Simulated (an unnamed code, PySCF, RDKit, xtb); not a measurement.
# GaBPH2F: from the formula to a structure, part 3 of 3

Task: start from the formula GaBPH2F, draw up candidate structures, narrow them down in stages, and characterise the one that lies lowest at 200 K.

xtb, the unnamed code and PySCF; isolated molecules.

**14. Frequencies after a tight-binding relaxation (GFN2-xTB)**

start.xyz

```xyz
6
c254
B     -0.487527    -0.229292    -0.202331
F      0.290966    -1.177061     0.339080
Ga     1.999100     1.886397    -0.129509
P     -0.370214     1.526271     0.475971
H     -1.031910     2.223504    -0.579929
H     -1.240085    -0.572779    -1.083663
```

On the command line:

```bash
$ xtb start.xyz --gfn 2 --ohess tight
```

Standard output (excerpt; [...] marks lines left out):

```text
[...]
         ::                     SUMMARY                     ::
         :::::::::::::::::::::::::::::::::::::::::::::::::::::
         :: total energy             -10.772539664414 Eh    ::
         :: gradient norm              0.000135086473 Eh/a0 ::
         :: HOMO-LUMO gap              3.179076120681 eV    ::
         ::.................................................::
         :: SCC energy               -10.820025012814 Eh    ::
         :: -> isotropic ES            0.048630226054 Eh    ::
         :: -> anisotropic ES          0.000798837365 Eh    ::
         :: -> anisotropic XC          0.000101293824 Eh    ::
         :: -> dispersion             -0.003684587750 Eh    ::
         :: repulsion energy           0.047485348401 Eh    ::
         :: add. restraining           0.000000000000 Eh    ::
         :: total charge              -0.000000000000 e     ::
         :::::::::::::::::::::::::::::::::::::::::::::::::::::
[...]
          | TOTAL ENERGY              -10.772539664414 Eh   |
          | TOTAL ENTHALPY            -10.742091956489 Eh   |
          | TOTAL FREE ENERGY         -10.779669643995 Eh   |
          | GRADIENT NORM               0.000135028568 Eh/α |
[...]
```

**15. Electronic excitations (TD-B3LYP/def2-SVPD)**

An in-house driver calls PySCF's response routines at TD-B3LYP/def2-SVPD; it has no typed input.

Standard output:

```text
coarse grid: 29256 points
cycle   1  E = -2391.7302845170  dE = -3.735e-01  |g| = 6.011e-01  |ddm| = 2.701e+00
cycle   2  E = -2391.6295833573  dE =  1.007e-01  |g| = 9.509e-01  |ddm| = 1.724e+00
cycle   3  E = -2391.7968450809  dE = -1.673e-01  |g| = 6.700e-02  |ddm| = 1.001e+00
cycle   4  E = -2391.7974738789  dE = -6.288e-04  |g| = 3.318e-02  |ddm| = 9.138e-02
cycle   5  E = -2391.7976126222  dE = -1.387e-04  |g| = 6.075e-03  |ddm| = 2.921e-02
cycle   6  E = -2391.7976246889  dE = -1.207e-05  |g| = 2.202e-03  |ddm| = 1.329e-02
cycle   7  E = -2391.7976265727  dE = -1.884e-06  |g| = 2.757e-04  |ddm| = 4.371e-03
final grid: 58776 points
cycle   8  E = -2391.7976579007  dE = -1.269e-08  |g| = 3.000e-04  |ddm| = 1.471e-03
cycle   9  E = -2391.7976578853  dE =  1.544e-08  |g| = 3.834e-04  |ddm| = 1.129e-03
cycle  10  E = -2391.7976579271  dE = -4.185e-08  |g| = 4.597e-05  |ddm| = 6.166e-04
cycle  11  E = -2391.7976579277  dE = -6.003e-10  |g| = 7.691e-06  |ddm| = 5.892e-05
converged SCF energy = -2391.7976579277

Static polarisability (au): isotropic 84.467, principal 63.687 75.048 114.666

Singlet excitations
state   eV       nm        f      main configurations
  1   2.8206    439.6   0.01054   H->L 0.99
  2   3.0737    403.4   0.01256   H->L+1 0.98
  3   3.8654    320.8   0.00240   H-1->L 0.98
  4   4.2756    290.0   0.01295   H-1->L+1 0.82, H->L+2 0.15
  5   4.7205    262.7   0.26150   H->L+2 0.75, H-1->L+1 0.12
  6   5.3046    233.7   0.04585   H-1->L+2 0.84
  7   5.4376    228.0   0.00218   H->L+3 0.91
  8   5.9176    209.5   0.28387   H->L+4 0.50, H-2->L+1 0.28, H-2->L 0.09

Triplet excitations (Tamm-Dancoff, eV): 2.1871 2.3875 3.5863
```

The roots found:

| excited state | energy (eV) | strength |
| --- | --- | --- |
| 1 | 2.821 | 0.0105 |
| 2 | 3.074 | 0.0126 |
| 3 | 3.865 | 0.0024 |
| 4 | 4.276 | 0.0129 |
| 5 | 4.721 | 0.2615 |
| 6 | 5.305 | 0.0459 |
| 7 | 5.438 | 0.0022 |
| 8 | 5.918 | 0.2839 |

**16. NMR shieldings (GIAO PBE0/pcSseg-1)**

An in-house driver calls PySCF's response routines at GIAO PBE0/pcSseg-1; it has no typed input.

Standard output:

```text
coarse grid: 29256 points
cycle   1  E = -2391.3219281103  dE = -4.058e-01  |g| = 9.683e-01  |ddm| = 2.298e+00
cycle   2  E = -2391.2309874144  dE =  9.094e-02  |g| = 1.210e+00  |ddm| = 1.671e+00
cycle   3  E = -2391.4157083002  dE = -1.847e-01  |g| = 1.061e-01  |ddm| = 1.058e+00
cycle   4  E = -2391.4173869565  dE = -1.679e-03  |g| = 5.104e-02  |ddm| = 1.219e-01
cycle   5  E = -2391.4176845389  dE = -2.976e-04  |g| = 7.150e-03  |ddm| = 3.515e-02
cycle   6  E = -2391.4176945980  dE = -1.006e-05  |g| = 2.670e-03  |ddm| = 1.080e-02
cycle   7  E = -2391.4176971606  dE = -2.563e-06  |g| = 4.365e-04  |ddm| = 5.030e-03
final grid: 58776 points
cycle   8  E = -2391.4177411310  dE =  3.751e-09  |g| = 5.314e-04  |ddm| = 1.390e-03
cycle   9  E = -2391.4177410692  dE =  6.175e-08  |g| = 6.938e-04  |ddm| = 1.790e-03
cycle  10  E = -2391.4177412239  dE = -1.547e-07  |g| = 6.601e-05  |ddm| = 9.902e-04
cycle  11  E = -2391.4177412247  dE = -7.940e-10  |g| = 9.181e-06  |ddm| = 6.577e-05
converged SCF energy = -2391.4177412247

GIAO shielding tensors (ppm)
atom      isotropic    diamagn.    paramagn.     s11        s22        s33       span
  0 B       41.526     190.019    -148.493    -29.039     66.668     86.949    115.988
  1 F      178.628     470.132    -291.505    -45.354     83.016    498.220    543.574
  2 Ga    1064.904    2635.646   -1570.742    243.781    408.466   2542.464   2298.683
  3 P      277.954     969.323    -691.370   -153.525    414.677    572.710    726.235
  4 H       26.814      29.928      -3.114     24.725     26.243     29.472      4.747
  5 H       25.078      28.364      -3.287     22.579     23.769     28.886      6.307
```

Isotropic shieldings, averaged over atoms that the bond graph makes equivalent (absolute, not shifts):

| atoms | shielding (ppm) |
| --- | --- |
| B1 | 41.5 |
| F2 | 178.6 |
| Ga3 | 1064.9 |
| P4 | 278.0 |
| H5 | 26.81 |
| H6 | 25.08 |

**17. The cation at the same geometry (PBE0/def2-TZVPD)**

input.yaml

```yaml
crystal:
  periodic: [false, false, false]
  atoms:
    - {symbol: B, position_ang: [-0.487527, -0.229292, -0.202331]}
    - {symbol: F, position_ang: [0.290966, -1.177061, 0.339080]}
    - {symbol: Ga, position_ang: [1.999100, 1.886397, -0.129509]}
    - {symbol: P, position_ang: [-0.370214, 1.526271, 0.475971]}
    - {symbol: H, position_ang: [-1.031910, 2.223504, -0.579929]}
    - {symbol: H, position_ang: [-1.240085, -0.572779, -1.083663]}
basis:
  gaussian:
    orbitals: def2-TZVPD
total_charge: 1
magnetization:
  spin_polarized: true
  initial_magnetization: 1
hamiltonian:
  xc: {name: PBE0}
```

On the command line:

```bash
$ dft run input.yaml --threads 2 --pin off --max-ram 4350MiB --events-out events.jsonl --progress --plain --runs-dir runs
```

Standard output (excerpt; [...] marks lines left out):

```text
Warning: RAYON_NUM_THREADS=2 ignored (pool sized by the plan → 2); use --threads N
Functional definition: PBE0
  name "PBE0"
[...]
1180 factors; their error is unknown
[...]
mean field -65073.59552445 eV, -2391.4105270564 hartree, gradient 5.1e-5 eV, S^2 0.763267; 2 other end points of the search recorded, 0 dependent functions left out
reference -65073.59555944 eV, -2391.4105283420 hartree; 31, 30 occupied and 161, 162 virtual orbitals, 1180 factors
Total energy: -65073.59555944 eV, -2391.4105283420 hartree
```

It took 6.6 s on 2 threads of Intel Xeon 6975P-C (Granite Rapids), shared host; peak memory 0.68 GiB.

Difference from the parent: 8.17 eV.

**18. The anion at the same geometry (PBE0/def2-TZVPD)**

input.yaml

```yaml
crystal:
  periodic: [false, false, false]
  atoms:
    - symbol: B
      position_ang: [-0.487527, -0.229292, -0.202331]
    - symbol: F
      position_ang: [0.290966, -1.177061, 0.339080]
    - symbol: Ga
      position_ang: [1.999100, 1.886397, -0.129509]
    - symbol: P
      position_ang: [-0.370214, 1.526271, 0.475971]
    - symbol: H
      position_ang: [-1.031910, 2.223504, -0.579929]
    - symbol: H
      position_ang: [-1.240085, -0.572779, -1.083663]
basis:
  gaussian: {orbitals: def2-TZVPD}
total_charge: -1
magnetization: {spin_polarized: true, initial_magnetization: 1}
hamiltonian: {xc: {name: PBE0}}
scf: {lower_state_search: off}
```

On the command line:

```bash
$ dft run input.yaml --threads 2 --pin off --max-ram 4350MiB --events-out events.jsonl --progress --plain --runs-dir runs
```

Standard output (excerpt; [...] marks lines left out):

```text
Warning: RAYON_NUM_THREADS=2 ignored (pool sized by the plan → 2); use --threads N
Functional definition: PBE0
  name "PBE0"
[...]
1180 factors; their error is unknown
[...]
mean field -65082.37361784 eV, -2391.7331160385 hartree, gradient 1.5e-6 eV, S^2 0.754886; 0 other end points of the search recorded, 0 dependent functions left out
reference -65082.37366151 eV, -2391.7331176432 hartree; 32, 31 occupied and 160, 161 virtual orbitals, 1180 factors
Total energy: -65082.37366151 eV, -2391.7331176432 hartree
Checks for a lower state left out: stability, starts, cluster_reference, orbital_swaps, neighbouring_geometries, increment
```

It took 4.2 s on 2 threads of Intel Xeon 6975P-C (Granite Rapids), shared host; peak memory 0.63 GiB.

Parent less the species with the added electron: 0.61 eV.

**19. The triplet at the same geometry (PBE0/def2-TZVPD)**

input.yaml

```yaml
basis:
  gaussian:
    orbitals: def2-TZVPD
crystal:
  periodic: [false, false, false]
  atoms:
    - {symbol: B, position_ang: [-0.487527, -0.229292, -0.202331]}
    - {symbol: F, position_ang: [0.290966, -1.177061, 0.339080]}
    - {symbol: Ga, position_ang: [1.999100, 1.886397, -0.129509]}
    - {symbol: P, position_ang: [-0.370214, 1.526271, 0.475971]}
    - {symbol: H, position_ang: [-1.031910, 2.223504, -0.579929]}
    - {symbol: H, position_ang: [-1.240085, -0.572779, -1.083663]}
magnetization:
  spin_polarized: true
  initial_magnetization: 2
hamiltonian:
  xc: pbe0
```

On the command line:

```bash
$ dft run input.yaml --threads 2 --pin off --max-ram 4350MiB --events-out events.jsonl --progress --plain --runs-dir runs
```

Standard output (excerpt; [...] marks lines left out):

```text
Warning: RAYON_NUM_THREADS=2 ignored (pool sized by the plan → 2); use --threads N
Functional definition: PBE0
  name "PBE0"
[...]
1180 factors; their error is unknown
[...]
mean field -65079.60765839 eV, -2391.6314689033 hartree, gradient 6.7e-6 eV, S^2 2.009094; 2 other end points of the search recorded, 0 dependent functions left out
reference -65079.60769847 eV, -2391.6314703764 hartree; 32, 30 occupied and 160, 162 virtual orbitals, 1180 factors
Total energy: -65079.60769847 eV, -2391.6314703764 hartree
```

Run time: 13 s. Hardware: 2 threads of Intel Xeon 6975P-C (Granite Rapids), shared host; peak memory 0.99 GiB.

It lies 2.16 eV above the singlet.

**20. Stability of the closed-shell solution (PBE0/def2-SVP)**

calc.py

```python
from pyscf import gto, dft

molecule = gto.Mole()
molecule.atom = '''
B       -0.487527      -0.229292      -0.202331
F        0.290966      -1.177061       0.339080
Ga       1.999100       1.886397      -0.129509
P       -0.370214       1.526271       0.475971
H       -1.031910       2.223504      -0.579929
H       -1.240085      -0.572779      -1.083663
'''
molecule.charge = 0
molecule.max_memory = 3100
molecule.basis = 'def2-svp'
molecule.verbose = 3
molecule.build()

mf = dft.RKS(molecule)
mf.xc = 'pbe0'
mf = mf.density_fit(auxbasis='def2-universal-jkfit')
mf.grids.level = 3
mf.max_cycle = 100
mf.kernel()
if not mf.converged:
    mf = mf.newton().run(mf.mo_coeff, mf.mo_occ)

etot = mf.e_tot
print('E = %.10f Eh' % etot)
mo_i, mo_e, stable_i, stable_e = mf.stability(internal=True, external=True, return_status=True)
print('stable: internal', stable_i, 'external', stable_e)
```

On the command line:

```bash
$ OMP_NUM_THREADS=2 python calc.py
```

Standard output:

```text
converged SCF energy = -2391.1966543649
E = -2391.1966543649 Eh
<class 'pyscf.df.df_jk.DFRKS'> wavefunction is stable in the internal stability analysis
<class 'pyscf.df.df_jk.DFRKS'> wavefunction is stable in the real -> complex stability analysis
<class 'pyscf.df.df_jk.DFRKS'> wavefunction is stable in the RHF/RKS -> UHF/UKS stability analysis
stable: internal True external True
```

**21. What came out**

The summary covers parts 1 to 3.

```
                                                        quantity                                                                                value
                                          lowest structure found                                                             FB[P@H][Ga], singlet, C1
                                                   next finalist                                       FB[P@H][Ga], singlet, 0.6 kcal/mol higher in G
                       share at equilibrium, among the finalists                                                                               80.2 %
                                                          funnel  96 starts, 52 minima at GFN2-xTB, 19 screening runs, 3 rescued, 4 relaxed, 3 ranked
harmonic wavenumbers, lowest and highest (B3LYP-D3(BJ)/def2-SVP)                                                                     42 and 2604 cm⁻¹
                             rotational constants, same geometry                                                         0.1914, 0.0622, 0.04898 cm⁻¹
                                 dipole moment (PBE0/def2-TZVPD)                                                                               2.39 D
                                   HOMO energy (PBE0/def2-TZVPD)                                                                             -6.28 eV
                                   LUMO energy (PBE0/def2-TZVPD)                                                                             -2.20 eV
                                 HOMO–LUMO gap (PBE0/def2-TZVPD)                                                                              4.08 eV
                          lowest excitation (TD-B3LYP/def2-SVPD)                                                                  2.82 eV (f = 0.011)
                    strongest of the states computed, same level                                                                  5.92 eV (f = 0.284)
             lowest triplet excitation, same level, Tamm-Dancoff                                                                              2.19 eV
                                      vertical ionisation energy                                                                              8.17 eV
                                      vertical electron affinity                                                                              0.61 eV
                                   vertical triplet less singlet                                                                             +2.16 eV
```

What this shows: The lowest structure found is `FB[P@H][Ga]`. The next finalist is drawn with the same bonds. At 0.6 kcal/mol the two aren't resolved. B3LYP-D3(BJ)/def2-SVP, HF/def2-TZVP and MP2/def2-TZVP already put its bonding pattern lowest among the structures in one piece. One minimum inside the window was never screened. The search is not exhaustive (a finite list of starts, one conformer a finalist), so a lower isomer can't be ruled out. Patterns outside the rules of the enumeration were met only by chance.
